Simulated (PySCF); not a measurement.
# C₄H₁₃BNP: a tour of settings, part 2 of 2

PySCF 2.14.0. Atoms count from 0. The steps go on from the part before.

## (5) Indirect couplings: BP86/MINI

What the job is given:

```
{"job": {"kind": "j", "xc": "BP86", "basis": "MINI", "scf": {"max_cycle": 94}}, "charge": 0, "multiplicity": 1}
B     -1.909528    -1.116578     1.029022
P     -0.311841     0.259909    -0.318943
C     -1.239958     1.580874    -0.611741
N     -0.234272    -0.768755    -1.489458
C      0.950354     0.362973     0.696974
C      2.089192    -0.609756     0.615573
C      2.126282     0.648325    -0.188636
H     -2.145643    -0.529737     2.032992
H     -1.335747    -2.150552     1.199798
H     -2.854121    -1.221206     0.300607
H     -0.537845     1.973455    -1.344348
H     -1.312924     2.260039     0.234604
H     -2.227341     1.475163    -1.057969
H      0.028334    -1.738720    -1.333514
H     -1.040769    -0.778489    -2.108092
H      0.854264     0.929267     1.617284
H      2.741713    -0.701515     1.471227
H      1.933868    -1.540831     0.091523
H      1.979667     0.562903    -1.254567
H      2.809865     1.431558     0.103558
```

Level: BP86/MINI indirect spin-spin coupling, non-relativistic, gas phase.

What it wrote:

```text
final grid: 148800 points
cycle   1  E = -577.0006446989  dE =  1.386e+00  |g| = 5.344e-01  |ddm| = 6.579e+00
cycle   2  E = -576.9919815616  dE =  8.663e-03  |g| = 5.368e-01  |ddm| = 3.359e+00
cycle   3  E = -577.1438017853  dE = -1.518e-01  |g| = 7.667e-02  |ddm| = 1.972e+00
cycle   4  E = -577.1455370070  dE = -1.735e-03  |g| = 3.627e-02  |ddm| = 2.309e-01
cycle   5  E = -577.1459659922  dE = -4.290e-04  |g| = 8.924e-03  |ddm| = 9.667e-02
cycle   6  E = -577.1460007014  dE = -3.471e-05  |g| = 3.665e-03  |ddm| = 3.535e-02
cycle   7  E = -577.1460054536  dE = -4.752e-06  |g| = 7.671e-04  |ddm| = 1.137e-02
cycle   8  E = -577.1460057569  dE = -3.033e-07  |g| = 1.088e-04  |ddm| = 2.581e-03
cycle   9  E = -577.1460057618  dE = -4.901e-09  |g| = 2.245e-05  |ddm| = 3.339e-04
cycle  10  E = -577.1460057619  dE = -1.146e-10  |g| = 1.258e-05  |ddm| = 6.227e-05
converged SCF energy = -577.1460057619

Indirect spin-spin couplings (Hz)
  i      j    bonds     total        FC       PSO       DSO        SD
  0 B    1 P    1     21.730    16.283    -1.109     0.205     6.351
  0 B    2 C    2     -0.982    -0.990    -0.011     0.010     0.009
  0 B    3 N    2     -2.065    -1.869     0.078    -0.008    -0.267
  0 B    4 C    2     -0.994    -1.029     0.021     0.039    -0.025
  0 B    5 C    3      0.405     0.440    -0.014    -0.006    -0.014
  0 B    6 C    3      2.386     2.495    -0.019    -0.075    -0.015
  0 B    7 H    1     78.382    78.649    -1.297     0.679     0.351
  0 B    8 H    1     79.837    80.079    -1.278     0.694     0.341
  0 B    9 H    1     79.455    79.715    -1.284     0.689     0.335
  0 B   10 H    3      3.936     4.316     0.070    -0.437    -0.013
  0 B   11 H    3      0.231     0.270    -0.002    -0.004    -0.033
  0 B   12 H    3      1.253     1.222    -0.026     0.090    -0.032
  0 B   13 H    3      0.371     0.242     0.006     0.151    -0.028
  0 B   14 H    3     -0.436    -0.406     0.011     0.019    -0.060
  0 B   15 H    3      0.385     0.361    -0.009     0.060    -0.027
  1 P    2 C    1     48.962    50.417    -4.580     0.312     2.813
  1 P    3 N    1    -20.836   -22.497     2.155    -0.144    -0.350
  1 P    4 C    1     64.196    68.600    -6.949     0.414     2.131
  1 P    5 C    2     -1.652    -1.211    -0.628     0.007     0.180
  1 P    6 C    2     -4.691    -4.398    -0.336     0.085    -0.042
  1 P    7 H    2     -3.151    -4.097     0.690     0.193     0.063
  1 P    8 H    2     -5.305    -5.980     0.638     0.211    -0.174
  1 P    9 H    2     -5.303    -5.834     0.573     0.214    -0.256
  1 P   10 H    2    -26.768   -25.618    -1.655     0.497     0.008
  1 P   11 H    2     -6.048    -6.358    -0.141    -0.076     0.526
  1 P   12 H    2     -0.352    -0.234    -0.230    -0.227     0.339
  1 P   13 H    2      3.295     4.506    -1.066    -0.573     0.428
  1 P   14 H    2     -1.053    -0.544    -1.038    -0.419     0.949
  1 P   15 H    2      0.708     1.359    -0.864    -0.117     0.329
  1 P   16 H    3      9.883    10.330    -0.129    -0.548     0.230
  1 P   17 H    3      4.218     4.090    -0.117     0.162     0.084
  1 P   18 H    3     -0.555    -0.249    -0.627     0.534    -0.213
  1 P   19 H    3      1.554     2.306    -0.336    -0.435     0.019
  2 C    3 N    2     -2.276    -2.434     0.118     0.029     0.011
  2 C    4 C    2      0.192     0.369    -0.119    -0.058         -
  2 C    5 C    3      1.378     1.560    -0.078    -0.104         -
  2 C    6 C    3      0.810     0.879    -0.030    -0.039         -
  2 C    7 H    3      0.451     0.423    -0.008     0.036         -
  2 C    8 H    3      0.442     0.686    -0.006    -0.239         -
  2 C    9 H    3      0.938     0.871    -0.005     0.072         -
  2 C   10 H    1     52.954    51.156     0.572     1.225         -
  2 C   11 H    1     74.276    73.003     0.176     1.097         -
  2 C   12 H    1     83.223    81.990     0.157     1.076         -
  2 C   13 H    3      4.363     5.011     0.027    -0.675         -
  2 C   14 H    3      0.623     0.569     0.007     0.047         -
  2 C   15 H    3     -0.020     0.027     0.012    -0.059         -
  2 C   17 H    4     -0.678    -0.288     0.008    -0.398         -
  2 C   18 H    4     -0.183    -0.076    -0.032    -0.075         -
  2 C   19 H    4     -0.270    -0.103     0.004    -0.170         -
  3 N    4 C    2     -3.749    -3.817     0.067     0.026    -0.024
  3 N    5 C    3     -0.306    -0.307    -0.003    -0.007     0.010
  3 N    6 C    3      0.318     0.252     0.051    -0.005     0.020
  3 N    7 H    3      0.581     0.344     0.128     0.095     0.014
  3 N    8 H    3      0.079    -0.011     0.114    -0.036     0.013
  3 N    9 H    3      0.298     0.170     0.151    -0.033     0.011
  3 N   10 H    3      0.596     0.678    -0.102     0.001     0.019
  3 N   11 H    3     -2.111    -2.319    -0.029     0.246    -0.009
  3 N   12 H    3      0.226     0.226    -0.044     0.032     0.012
  3 N   13 H    1    -37.281   -36.152    -0.637    -0.591     0.100
  3 N   14 H    1    -35.721   -34.401    -0.811    -0.593     0.085
  3 N   15 H    3     -1.062    -1.252    -0.059     0.245     0.003
  3 N   17 H    4     -0.468    -0.282    -0.066    -0.147     0.026
  3 N   18 H    4     -0.208     0.074    -0.123    -0.170     0.012
  3 N   19 H    4      0.191     0.126    -0.072     0.133     0.004
  4 C    5 C    1     13.897    14.031    -0.418     0.284         -
  4 C    6 C    1      4.282     4.118    -0.122     0.285         -
  4 C    7 H    3      0.500     0.336     0.030     0.133         -
  4 C    8 H    3      0.581     0.445     0.007     0.129         -
  4 C    9 H    3      0.580     0.741     0.022    -0.183         -
  4 C   10 H    3      0.958     1.086    -0.040    -0.088         -
  4 C   11 H    3      0.449     0.347     0.007     0.095         -
  4 C   12 H    3      6.121     6.581     0.034    -0.494         -
  4 C   13 H    3     -0.091     0.030    -0.010    -0.111         -
  4 C   14 H    3      3.959     4.616     0.023    -0.679         -
  4 C   15 H    1     93.930    92.288     0.110     1.533         -
  4 C   16 H    2     -1.414    -1.412     0.084    -0.086         -
  4 C   17 H    2     -1.886    -1.906     0.079    -0.059         -
  4 C   18 H    2      0.212     0.248     0.029    -0.065         -
  4 C   19 H    2     -1.219    -1.187     0.067    -0.099         -
  5 C    6 C    1      8.258     8.609    -0.579     0.227         -
  5 C   10 H    4     -0.464    -0.188    -0.000    -0.275         -
  5 C   11 H    4     -0.299     0.007    -0.020    -0.286         -
  5 C   12 H    4     -0.576    -0.210     0.017    -0.383         -
  5 C   13 H    4      0.291     0.088    -0.014     0.217         -
  5 C   14 H    4     -0.174     0.204     0.036    -0.414         -
  5 C   15 H    2     -2.350    -2.224     0.033    -0.159         -
  5 C   16 H    1     89.634    88.628    -0.043     1.049         -
  5 C   17 H    1     84.048    82.967    -0.061     1.143         -
  5 C   18 H    2     -1.906    -1.705    -0.026    -0.175         -
  5 C   19 H    2     -2.179    -1.928     0.006    -0.258         -
  6 C    7 H    4     -0.954    -0.752     0.005    -0.207         -
  6 C    8 H    4     -0.844    -0.660    -0.004    -0.180         -
  6 C    9 H    4      0.214     0.445     0.024    -0.255         -
  6 C   11 H    4     -0.239    -0.119    -0.008    -0.111         -
  6 C   12 H    4     -0.940    -0.645     0.042    -0.337         -
  6 C   13 H    4     -0.357    -0.255    -0.018    -0.084         -
  6 C   14 H    4     -0.458    -0.078     0.014    -0.393         -
  6 C   15 H    2     -2.082    -2.021     0.113    -0.174         -
  6 C   16 H    2     -1.917    -1.671    -0.000    -0.247         -
  6 C   17 H    2     -2.004    -1.807    -0.012    -0.186         -
  6 C   18 H    1     92.530    91.380    -0.119     1.269         -
  6 C   19 H    1     81.218    80.055     0.038     1.125         -
  7 H    8 H    2     -7.791    -6.783     0.037    -1.045         -
  7 H    9 H    2     -7.536    -6.525     0.040    -1.051         -
  7 H   10 H    4     -2.019    -1.097     0.247    -1.169         -
  7 H   11 H    4      0.307    -0.125    -0.113     0.546         -
  7 H   12 H    4     -0.295    -0.264    -0.008    -0.023         -
  7 H   13 H    4     -0.922    -0.301     0.089    -0.711         -
  7 H   14 H    4     -0.784    -0.051     0.109    -0.843         -
  7 H   15 H    4      0.472    -0.140    -0.148     0.760         -
  7 H   16 H    5     -0.263    -0.006     0.055    -0.312         -
  7 H   17 H    5     -0.305    -0.005     0.051    -0.351         -
  7 H   18 H    5     -0.798    -0.003     0.195    -0.989         -
  7 H   19 H    5     -0.631    -0.065     0.160    -0.726         -
  8 H    9 H    2     -7.111    -6.181     0.028    -0.958         -
  8 H   10 H    4     -0.703     0.427     0.260    -1.389         -
  8 H   11 H    4     -0.677    -0.004     0.139    -0.812         -
  8 H   12 H    4     -0.717    -0.137     0.106    -0.686         -
  8 H   13 H    4      0.993    -0.087    -0.257     1.337         -
  8 H   14 H    4     -0.242     0.091     0.009    -0.342         -
  8 H   15 H    4     -0.170    -0.068     0.020    -0.123         -
  8 H   17 H    5      0.672    -0.023    -0.183     0.879         -
  8 H   18 H    5     -0.632    -0.057     0.144    -0.719         -
  8 H   19 H    5     -0.791    -0.089     0.209    -0.911         -
  9 H   10 H    4     -1.798    -0.993     0.216    -1.021         -
  9 H   11 H    4     -0.294    -0.049     0.053    -0.298         -
  9 H   12 H    4      0.463    -0.305    -0.191     0.959         -
  9 H   14 H    4      0.822     0.056    -0.212     0.978         -
  9 H   15 H    4     -0.579     0.008     0.121    -0.708         -
  9 H   16 H    5     -0.639    -0.004     0.144    -0.779         -
  9 H   17 H    5     -0.297    -0.002     0.047    -0.342         -
  9 H   18 H    5     -0.836    -0.124     0.161    -0.873         -
  9 H   19 H    5     -0.739     0.055     0.202    -0.995         -
 10 H   11 H    2     -8.327    -7.407     0.726    -1.646         -
 10 H   12 H    2     -8.628    -7.660     0.727    -1.695         -
 10 H   13 H    4     -2.918    -0.959     0.236    -2.195         -
 10 H   15 H    4     -0.778    -0.166     0.056    -0.668         -
 10 H   16 H    5     -1.014    -0.048     0.233    -1.199         -
 10 H   17 H    5     -0.827     0.092     0.142    -1.060         -
 10 H   18 H    5      1.280     0.000    -0.366     1.646         -
 11 H   12 H    2     -8.622    -7.522     0.675    -1.775         -
 11 H   13 H    4     -1.257     0.735     0.331    -2.323         -
 11 H   14 H    4     -1.550    -0.174     0.309    -1.685         -
 11 H   15 H    4      0.775    -0.125    -0.265     1.165         -
 11 H   16 H    5     -0.738    -0.017     0.169    -0.889         -
 11 H   17 H    5     -1.118    -0.020     0.219    -1.317         -
 11 H   18 H    5     -0.704    -0.019     0.095    -0.781         -
 11 H   19 H    5     -0.306    -0.039     0.015    -0.283         -
 12 H   13 H    4     -1.699    -0.175     0.195    -1.719         -
 12 H   14 H    4      0.991    -0.064    -0.238     1.292         -
 12 H   15 H    4     -1.284    -0.145     0.214    -1.353         -
 12 H   16 H    5     -0.868     0.218     0.239    -1.324         -
 12 H   17 H    5     -0.896     0.167     0.184    -1.248         -
 12 H   18 H    5     -0.499     0.331     0.138    -0.968         -
 12 H   19 H    5     -0.773     0.231     0.208    -1.212         -
 13 H   14 H    2     -8.266    -6.781     1.448    -2.934         -
 13 H   15 H    4     -1.658    -0.192     0.294    -1.760         -
 13 H   16 H    5     -0.559    -0.035     0.158    -0.682         -
 13 H   17 H    5      2.007    -0.399    -0.496     2.902         -
 13 H   19 H    5     -1.146    -0.012     0.286    -1.419         -
 14 H   15 H    4     -1.529     0.473     0.343    -2.345         -
 14 H   16 H    5     -1.439    -0.007     0.284    -1.716         -
 14 H   17 H    5     -1.017     0.047     0.123    -1.188         -
 14 H   18 H    5     -0.759     0.009     0.064    -0.832         -
 14 H   19 H    5     -1.410    -0.007     0.264    -1.667         -
 15 H   16 H    3      3.544     3.546    -0.099     0.097         -
 15 H   17 H    3      0.636     2.432     0.508    -2.303         -
 15 H   18 H    3      1.185     3.100     0.498    -2.413         -
 15 H   19 H    3      3.169     3.219    -0.090     0.041         -
 16 H   17 H    2     -7.261    -5.708     0.626    -2.179         -
 16 H   18 H    3      1.494     3.409     0.461    -2.376         -
 16 H   19 H    3      3.337     3.652    -0.062    -0.254         -
 17 H   18 H    3      3.253     3.195    -0.159     0.217         -
 17 H   19 H    3      0.459     2.381     0.487    -2.409         -
 18 H   19 H    2     -6.671    -5.236     0.616    -2.050         -
```

Run time: 35 s. Hardware: 1 thread of Intel Xeon at 2.50GHz, shared host.

The run ended normally, but its values are not to be used for the molecule: one atom of the first bond was moved so that the bond is 1.3 times as long; the basis MINI is minimal. Its HOMO lies at -5.31 eV, against -7.43 eV in step 2 (PBE0/pcSseg-1), a different level, so the two don't compare directly.

## (6) Excited states and response: B97-D/6-31G-J

Same as in step 5 but for these lines:

```diff
@@ -1,4 +1,4 @@
-{"job": {"kind": "j", "xc": "BP86", "basis": "MINI", "scf": {"max_cycle": 94}}, "charge": 0, "multiplicity": 1}
+{"job": {"kind": "uv", "xc": "B97-D", "basis": "6-31G-J", "nstates": 1, "ntriplets": 0, "tda": true, "max_iter": 1, "scf": {"max_cycle": 92}}, "charge": 0, "multiplicity": 1}
 B     -1.909528    -1.116578     1.029022
-P     -0.311841     0.259909    -0.318943
+P     -0.680538    -0.057742    -0.007874
 C     -1.239958     1.580874    -0.611741
```

Method: B97-D/6-31G-J.

What it wrote:

```text
KeyError: 'Element b (Z=5) not found in basis 6-31G-J version 0'
```

It took 0.01 s on 1 thread of Intel Xeon at 2.50GHz, shared host.

**What went wrong.** The basis 6-31G-J has no functions for an element of the molecule, so the input was refused before any integral. The remedy is to choose a basis that covers all elements.

## (7) Results

The summary covers parts 1 to 2.

| quantity | value |
| --- | --- |
| 13C shifts against TMS (PBE0/pcSseg-1) | 17.8, 13.2, 4.0, 3.0 ppm |
| 1H shifts against TMS (PBE0/pcSseg-1, means over atoms taken as alike) | 1.41, 1.29, 0.88, 0.76, 0.73, 0.66, 0.44, 0.30 ppm |
| 11B shifts against BF3·OEt2 (PBE0/pcSseg-1) | -45.9 ppm |
| 31P shifts against H3PO4 (PBE0/pcSseg-1) | 51.3 ppm |
| 15N shifts against NH3 (PBE0/pcSseg-1) | 34.0 ppm |
| lowest singlet (PBE0/def2-SVPD) | 6.53 eV (190 nm), f = 0.023 |
| brightest single state of those computed | state 4, 7.40 eV, f = 0.042 |
| lowest triplet | 6.16 eV |
| property runs in this session | 5, of which 1 failed and 2 gave unsound results |

In words: Single values in the summary come from the first run of each kind that ended normally (PBE0/pcSseg-1; PBE0/def2-SVPD), which need not be the best level. At PBE0/pcSseg-1: The largest span, 143 ppm, is at P1, where the paramagnetic term is -700 ppm. The first singlet state (HOMO→LUMO 0.92) lies at 6.53 eV and is weak; of the 6 states computed, the strongest absorption comes from state 4 at 7.40 eV. The lowest triplet lies 0.37 eV below the lowest singlet (triplets in Tamm-Dancoff, singlets in full TDDFT).
